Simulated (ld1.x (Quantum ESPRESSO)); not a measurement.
# Ru: generating and testing a PAW potential

Task: generate the file, and judge it by its errors in other configurations, its logarithmic derivatives, its ghosts and its cutoff.

Method: ld1.x (Quantum ESPRESSO) 7.5, PBE, scalar-relativistic.

## 1. Settings

Typed settings, in words:

```
element                 : ruthenium (Ru, Z = 44)
type                    : PAW
frozen core             : [Ar] 3d10
valence charge          : 16
reference configuration : 4s2 4p6 4d7 5s1 5p0
partial waves           : 4s (bound): rcut 1.30, rcutus 1.45 bohr; 5s (bound): rcut 1.30, rcutus 1.45 bohr; 4p (bound): rcut 1.50, rcutus 2.10 bohr; 5p (bound, empty): rcut 1.50, rcutus 2.10 bohr; 4d (bound): rcut 1.35, rcutus 1.55 bohr; 4d channel at 2.7 Ry: rcut 1.35, rcutus 1.55 bohr
local potential         : all-electron potential smoothed inside 1.35 bohr (lloc = -1)
core correction         : Bessel-smoothed model core, default radius (core density twice the valence density)
augmentation charge     : PSQ, inside the norm-conserving radii
```

The outer shells as boxes (Hund's rule for the drawing; the calculation is spin-unpolarised):

```
[Ar] core
3d [↑↓][↑↓][↑↓][↑↓][↑↓]
4s [↑↓]
4p [↑↓][↑↓][↑↓]
4d [↑↓][↑↓][↑ ][↑ ][↑ ]
5s [↑ ]
5p [  ][  ][  ]
```

## 2. The generation run

Contents of Ru.in:

```
 &input
   title='Ru', zed=44., rel=1, dft='PBE', iswitch=3,
   config='[Kr] 4d7 5s1 5p0',
   nld=3, rlderiv=2.30, eminld=-8.0, emaxld=5.0, deld=0.04
 /
 &inputp
   pseudotype=3, lpaw=.true., tm=.true., lloc=-1, rcloc=1.35,
   nlcc=.true., new_core_ps=.true.,
   which_augfun='PSQ', rmatch_augfun_nc=.true.,
   file_pseudopw='Ru.UPF', file_wfcaegen='ae.wfc', file_wfcncgen='nc.wfc', file_beta='beta', file_chi='chi', file_wfcusgen='us.wfc'
 /
6
4S  1  0   2.00   0.00  1.30  1.45  0.0
5S  2  0   1.00   0.00  1.30  1.45  0.0
4P  2  1   6.00   0.00  1.50  2.10  0.0
5P  3  1   0.00   0.00  1.50  2.10  0.0
4D  3  2   7.00   0.00  1.35  1.55  0.0
4D  3  2   0.00   2.70  1.35  1.55  0.0
 &test
   configts(1)='4s2 4p6 4d7 5s1 5p0'
 /
```

Launch:

```bash
ld1.x < Ru.in > Ru.out
```

Output in Ru.out (without the banner and most projector matrices):

```text
     Program LD1 v.7.5
     --------------------------- All-electron run ----------------------------

     Ru
     scalar relativistic calculation

     atomic number is 44.00
     dft =PBE   lsd =0 sic =0 latt =0  beta=0.20 tr2=1.0E-14
     Exchange-correlation= PBE
                           (   1   4   3   4   0   0   0)
     mesh =1233 r(mesh) = 101.06970 a.u. xmin = -7.00 dx = 0.01250
     1 Ry =  13.60569312 eV, c = 137.03599908

     n l     nl                  e(Ry)          e(Ha)          e(eV)
     1 0     1S 1( 2.00)     -1612.3846      -806.1923    -21937.6096
     2 0     2S 1( 2.00)      -231.8268      -115.9134     -3154.1644
     2 1     2P 1( 6.00)      -207.6229      -103.8115     -2824.8535
     3 0     3S 1( 2.00)       -40.8245       -20.4122      -555.4456
     3 1     3P 1( 6.00)       -32.8704       -16.4352      -447.2241
     4 0     4S 1( 2.00)        -5.6131        -2.8066       -76.3706
     4 1     4P 1( 6.00)        -3.4115        -1.7057       -46.4157
     3 2     3D 1(10.00)       -20.0737       -10.0369      -273.1169
     4 2     4D 1( 7.00)        -0.3823        -0.1912        -5.2021
     5 0     5S 1( 1.00)        -0.3116        -0.1558        -4.2393
     5 1     5P 1( 0.00)        -0.0671        -0.0335        -0.9124

     final scf error:  6.1E-15 reached in  31 iterations

     Etot =   -9061.510603 Ry,   -4530.755302 Ha, -123288.132501 eV

     Ekin =    9370.519994 Ry,    4685.259997 Ha,  127492.419439 eV
     Encl =  -21859.366718 Ry,  -10929.683359 Ha, -297411.835423 eV
     Eh   =    3694.086781 Ry,    1847.043390 Ha,   50260.611109 eV
     Exc  =    -266.750660 Ry,    -133.375330 Ha,   -3629.327625 eV

     normalization and overlap integrals

     s(1S/1S) =  1.000000  <r> =   0.0334  <r2> =    0.0015  r(max) =   0.0216
     s(2S/2S) =  1.000000  <r> =   0.1457  <r2> =    0.0250  r(max) =   0.1229
     s(2P/2P) =  1.000000  <r> =   0.1270  <r2> =    0.0197  r(max) =   0.0981
     s(3S/3S) =  1.000000  <r> =   0.4027  <r2> =    0.1856  r(max) =   0.3600
     s(3P/3P) =  1.000000  <r> =   0.4030  <r2> =    0.1888  r(max) =   0.3555
     s(4S/4S) =  1.000000  <r> =   1.0189  <r2> =    1.1771  r(max) =   0.9193
     s(4P/4P) =  1.000000  <r> =   1.1285  <r2> =    1.4617  r(max) =   0.9785
     s(3D/3D) =  1.000000  <r> =   0.3841  <r2> =    0.1767  r(max) =   0.3022
     s(4D/4D) =  1.000000  <r> =   1.7020  <r2> =    3.6414  r(max) =   1.2102
     s(5S/5S) =  1.000000  <r> =   3.3894  <r2> =   13.3290  r(max) =   2.7273
     s(5P/5P) =  1.000000  <r> =   5.3169  <r2> =   33.9885  r(max) =   3.9682

     ------------------------ End of All-electron run ------------------------

     --------------------- Generating PAW atomic setup --------------------

      Generating local potential from pseudized AE potential:
      Matching radius rcloc =   1.3500

      Local pseudo, rcloc= 1.338 Estimated cut-off energy=    14.10 Ry

      Computing core charge for nlcc:

       r > 0.66 : true rho core
      Core charge pseudized with two Bessel functions
      Integrated core pseudo-charge :  16.36
      Wfc-us  4S rcutus= 1.442  Estimated cut-off energy=    25.51 Ry
      Wfc-us  5S rcutus= 1.442  Estimated cut-off energy=    48.58 Ry
      Wfc-us  4P rcutus= 2.098  Estimated cut-off energy=    19.88 Ry
      Wfc-us  5P rcutus= 2.098  Estimated cut-off energy=    37.27 Ry
      Wfc-us  4D rcutus= 1.554  Estimated cut-off energy=    47.06 Ry
      Wfc-us  4D rcutus= 1.554  Estimated cut-off energy=    65.05 Ry

     Required augmentation: PSQ   radius:    2.100000

     Q pseudized with Bessel functions
     Expected ecutrho=     225.4624 due to l1=  2   l2=  2

     Estimated PAW energy = -430.996978 Ryd

     The PAW screened D coefficients
    15.97897     4.74096     0.00000     0.00000     0.00000     0.00000
     4.74096     1.41699     0.00000     0.00000     0.00000     0.00000
     0.00000     0.00000    -0.88810     1.34552     0.00000     0.00000
     0.00000     0.00000     1.34552     0.82476     0.00000     0.00000
     0.00000     0.00000     0.00000     0.00000     0.17319     0.20164
     0.00000     0.00000     0.00000     0.00000     0.20164     0.23061

     The PAW descreened D coefficients (US)
     0.88327    -0.10776     0.00000     0.00000     0.00000     0.00000
    -0.10776    -0.08741     0.00000     0.00000     0.00000     0.00000
     0.00000     0.00000     4.30766     0.05132     0.00000     0.00000
     0.00000     0.00000     0.05132    -3.52724     0.00000     0.00000
     0.00000     0.00000     0.00000     0.00000     0.83393     0.78112
     0.00000     0.00000     0.00000     0.00000     0.78112     0.73127

     ------------------- End of pseudopotential generation -------------------

     [... the all-electron block is printed once more ...]


     Computing logarithmic derivative in   2.30385
     Computing logarithmic derivative in   2.30385
     Computing the partial wave expansion
     R is outside the sphere for l=    0 j= 0.00
     R is outside the sphere for l=    0 j= 0.00
     R is outside the sphere for l=    1 j= 0.00
     R is outside the sphere for l=    1 j= 0.00
     R is outside the sphere for l=    2 j= 0.00
     R is outside the sphere for l=    2 j= 0.00

     ---------------------- Testing the pseudopotential ----------------------

     Ru
     scalar relativistic calculation

     atomic number is 44.00   valence charge is 16.00
     dft = SLA  PW   PBX  PBC   lsd =0 sic =0 latt =0  beta=0.20 tr2=1.0E-14
     mesh =1233 r(mesh) = 101.06970 xmin = -7.00 dx = 0.01250

     n l     nl             e AE (Ry)        e PS (Ry)    De AE-PS (Ry)
     1 0     4S   1( 2.00)       -5.61314       -5.61312       -0.00001
     2 1     4P   1( 6.00)       -3.41149       -3.41148       -0.00001
     3 2     4D   1( 7.00)       -0.38235       -0.38235       -0.00000
     2 0     5S   1( 1.00)       -0.31159       -0.31158       -0.00001
     3 1     5P   1( 0.00)       -0.06706       -0.06706        0.00000

     eps = 6.9E-15  iter =  7

     Etot =   -9061.510603 Ry,   -4530.755302 Ha, -123288.132501 eV
     Etotps =  -430.996975 Ry,    -215.498488 Ha,   -5864.012579 eV

     Ekin =     260.752344 Ry,     130.376172 Ha,    3547.716373 eV
     Encl =    -586.309444 Ry,    -293.154722 Ha,   -7977.146373 eV
     Ehrt =     161.310826 Ry,      80.655413 Ha,    2194.745601 eV
     Ecxc =    -266.750701 Ry,    -133.375351 Ha,   -3629.328180 eV
     (Ecc =     -69.056373 Ry,     -34.528187 Ha,    -939.559823 eV)

     ---------------------- End of pseudopotential test ----------------------
```

It took 1 s on 1 thread of Neoverse-V2, shared host. This counts the later configuration tests of the new file too.

All-electron and pseudo partial waves u(r) = r·R(r), from the program's wave files:

```csv
r (bohr),5p AE,5p PS,4s AE,4s PS
0.105,0.0492,0.0198,0.4029,0.3388
0.210,-0.0637,0.0761,-0.3122,0.6554
0.315,-0.0949,0.1596,-0.6287,0.9302
0.420,-0.0422,0.2570,-0.3030,1.1475
0.525,0.0361,0.3528,0.2281,1.2980
0.630,0.1033,0.4321,0.6885,1.3785
0.735,0.1457,0.4831,0.9881,1.3925
0.840,0.1620,0.4985,1.1306,1.3490
0.945,0.1562,0.4769,1.1522,1.2609
1.050,0.1341,0.4220,1.0945,1.1432
1.155,0.1010,0.3421,0.9924,1.0107
1.260,0.0614,0.2476,0.8711,0.8758
1.365,0.0187,0.1496,0.7469,0.7473
1.470,-0.0248,0.0573,0.6294,0.6294
1.575,-0.0676,-0.0232,0.5234,0.5234
1.680,-0.1086,-0.0890,0.4309,0.4309
1.785,-0.1473,-0.1410,0.3518,0.3518
1.890,-0.1834,-0.1822,0.2855,0.2855
1.995,-0.2167,-0.2166,0.2304,0.2304
2.100,-0.2471,-0.2471,0.1853,0.1853
2.205,-0.2748,-0.2748,0.1484,0.1484
2.310,-0.2999,-0.2999,0.1186,0.1186
2.415,-0.3224,-0.3224,0.0945,0.0945
2.520,-0.3426,-0.3426,0.0752,0.0752
2.625,-0.3606,-0.3606,0.0596,0.0596
2.730,-0.3764,-0.3764,0.0473,0.0473
```

## 3. Testing the new file in other configurations

Contents of Ru.test.in:

```
 &input
   title='Ru', zed=44., rel=1, dft='PBE', iswitch=2,
   config='[Kr] 4d7 5s1 5p0'
 /
 &test
   file_pseudo='Ru.UPF', nconf=8,
   configts(1)='4s2 4p6 4d7 5s1 5p0',
   configts(2)='4s2 4p6 4d7 5s0 5p0',
   configts(3)='4s2 4p6 4d6 5s0 5p0',
   configts(4)='4s2 4p6 4d5 5s0 5p0',
   configts(5)='4s1 4p6 4d7 5s1 5p0',
   configts(6)='4s2 4p6 4d7.5 5s0.5 5p0',
   configts(7)='4s2 4p6 4d6 5s1 5p1',
   configts(8)='4s2 4p6 4d6 5s1 5p0'
 /
```

Launch:

```bash
ld1.x < Ru.test.in > Ru.test.out
```

Ru.test.out, the pseudopotential blocks:

```text
     ---------------------- Testing the pseudopotential ----------------------

     Ru
     scalar relativistic calculation

     atomic number is 44.00   valence charge is 16.00
     dft =SLA  PW   PBX  PBC   lsd =0 sic =0 latt =0  beta=0.20 tr2=1.0E-14
     mesh =1233 r(mesh) = 101.06970 xmin = -7.00 dx = 0.01250

     n l     nl             e AE (Ry)        e PS (Ry)    De AE-PS (Ry)
     1 0     4S   1( 2.00)       -5.61314       -5.61312       -0.00001
     2 1     4P   1( 6.00)       -3.41149       -3.41148       -0.00001
     3 2     4D   1( 7.00)       -0.38235       -0.38235       -0.00000
     2 0     5S   1( 1.00)       -0.31159       -0.31158       -0.00001
     3 1     5P   1( 0.00)       -0.06706       -0.06706        0.00000

     eps = 6.9E-15  iter =  7

     Etot =   -9061.510603 Ry,   -4530.755302 Ha, -123288.132501 eV
     Etotps =  -430.996975 Ry,    -215.498488 Ha,   -5864.012579 eV

     Ekin =     260.752344 Ry,     130.376172 Ha,    3547.716373 eV
     Encl =    -586.309444 Ry,    -293.154722 Ha,   -7977.146373 eV
     Ehrt =     161.310826 Ry,      80.655413 Ha,    2194.745601 eV
     Ecxc =    -266.750701 Ry,    -133.375351 Ha,   -3629.328180 eV
     (Ecc =     -69.056373 Ry,     -34.528187 Ha,    -939.559823 eV)

     ---------------------- End of pseudopotential test ----------------------

     ---------------------- Testing the pseudopotential ----------------------

     Ru
     [...]
     n l     nl             e AE (Ry)        e PS (Ry)    De AE-PS (Ry)
     1 0     4S   1( 2.00)       -6.15718       -6.16262        0.00544  !
     2 1     4P   1( 6.00)       -3.95809       -3.96235        0.00426
     3 2     4D   1( 7.00)       -0.92189       -0.92324        0.00135
     2 0     5S   1( 0.00)       -0.77142       -0.77087       -0.00054
     3 1     5P   1( 0.00)       -0.44984       -0.45075        0.00091

     eps = 2.7E-16  iter = 19

     Etot =   -9060.974636 Ry,   -4530.487318 Ha, -123280.840289 eV
     Etotps =  -430.461197 Ry,    -215.230599 Ha,   -5856.722952 eV
     dEtot_ae =       0.535968 Ry
     dEtot_ps =       0.535778 Ry,   Delta E=       0.000190 Ry

     [...]
     ---------------------- End of pseudopotential test ----------------------
```

6 tests gave no usable energy difference (4s2 4p6 4d6 5s0 5p0; 4s2 4p6 4d5 5s0 5p0; 4s1 4p6 4d7 5s1 5p0; 4s2 4p6 4d7.5 5s0.5 5p0; others); the test run stopped with "negative rho".

Excitation and ionisation energies from 4s2 4p6 4d7 5s1 5p0, with the error of the potential.

```tsv
valence configuration	charge	ΔE all-electron (eV)	error AE − PS (meV)
4s2 4p6 4d7 5s0 5p0	+1	7.292	+2.6
```

## 4. Scattering by logarithmic derivatives

Taken from the files of the generation run. The phase is arctan(r·u′/u) with u = r·R, unwrapped, with energies in Ry. A pole is an energy at which the radial function vanishes at the test radius. The pseudo phase is shifted by a multiple of π to meet the all-electron one at the reference energy. Levels narrower than the energy grid can be missing from the poles. Left out: p, where the overlap operator is not positive , so their phases aren't trusted. The last column is the largest difference on the grid between −1 and +1 Ry.

```tsv
channel	radius (bohr)	reference (Ry)	poles AE	poles PS	window around the reference with phases within 0.05 rad (Ry)	largest difference near zero (rad)
s	2.30	-0.31	-5.54, 4.00	-5.54, 3.90	the whole range	0.001
d	2.30	-0.38	0.28	0.28	the whole range	0.000
```

Phases (rad) along the scan:

```csv
E (Ry),s AE,s PS,d AE,d PS
-8.00,1.398,1.398,1.417,1.417
-7.52,1.389,1.389,1.412,1.412
-7.04,1.378,1.378,1.406,1.406
-6.56,1.361,1.361,1.400,1.400
-6.08,1.318,1.318,1.393,1.393
-5.60,-1.437,-1.436,1.385,1.385
-5.12,-1.734,-1.734,1.376,1.376
-4.64,-1.768,-1.768,1.365,1.365
-4.16,-1.791,-1.791,1.353,1.353
-3.68,-1.813,-1.813,1.337,1.337
-3.20,-1.839,-1.839,1.317,1.317
-2.72,-1.870,-1.870,1.290,1.290
-2.24,-1.911,-1.911,1.252,1.252
-1.76,-1.969,-1.969,1.187,1.187
-1.28,-2.057,-2.058,1.050,1.049
-0.80,-2.208,-2.208,0.534,0.534
-0.32,-2.506,-2.506,-1.094,-1.094
0.16,-3.117,-3.118,-1.526,-1.526
0.64,-3.835,-3.837,-1.665,-1.665
1.12,-4.228,-4.229,-1.751,-1.751
1.60,-4.418,-4.420,-1.830,-1.830
2.08,-4.526,-4.528,-1.924,-1.924
2.56,-4.595,-4.597,-2.066,-2.066
3.04,-4.643,-4.647,-2.332,-2.332
3.52,-4.681,-4.686,-2.911,-2.912
4.00,-4.712,-4.719,-3.715,-3.716
4.48,-4.739,-4.749,-4.166,-4.167
4.96,-4.764,-4.778,-4.373,-4.374
```

## 5. Cutoff and ghost test in a Bessel basis

A separate test, outside the generator: the pseudo-atom's Hamiltonian at the reference potential is diagonalised in spherical Bessel functions j_l(qr) that vanish at 20 bohr, with q² up to the cutoff.

No cutoffs are read. The overlap operator is not positive in p (lowest eigenvalue -0.433), so the test is not defined there. The ghost test is not conclusive.

## 6. Results

| quantity | value |
| --- | --- |
| cutoffs | not determined |
| bound ghosts | not determined |
| largest test error (AE − PS) | +2.6 meV, for 4s2 4p6 4d7 5s0 5p0 (6 tests unsolved) |
| largest phase difference near zero energy, channels read | 0.001 rad |
| lowest eigenvalue of the overlap (Bessel basis) | -0.433 (p) |
| density cutoff estimated by the generator | 225 Ry |

The overlap operator is not positive definite in p, so a plane-wave run would break down once the basis is large enough. The worst unpolarised test, 4s2 4p6 4d7 5s0 5p0, is off by 2.6 meV on 7.3 eV; by total energies transferability rates as very good where solved. The test run broke off, so later configurations gave nothing; the verdict rests on few tests. No cutoffs are read. Ghosts could not be judged. Near zero energy the phases of the channels with partial waves that could be evaluated agree within 0.001 rad. All of this concerns the isolated atom, not yet a solid.
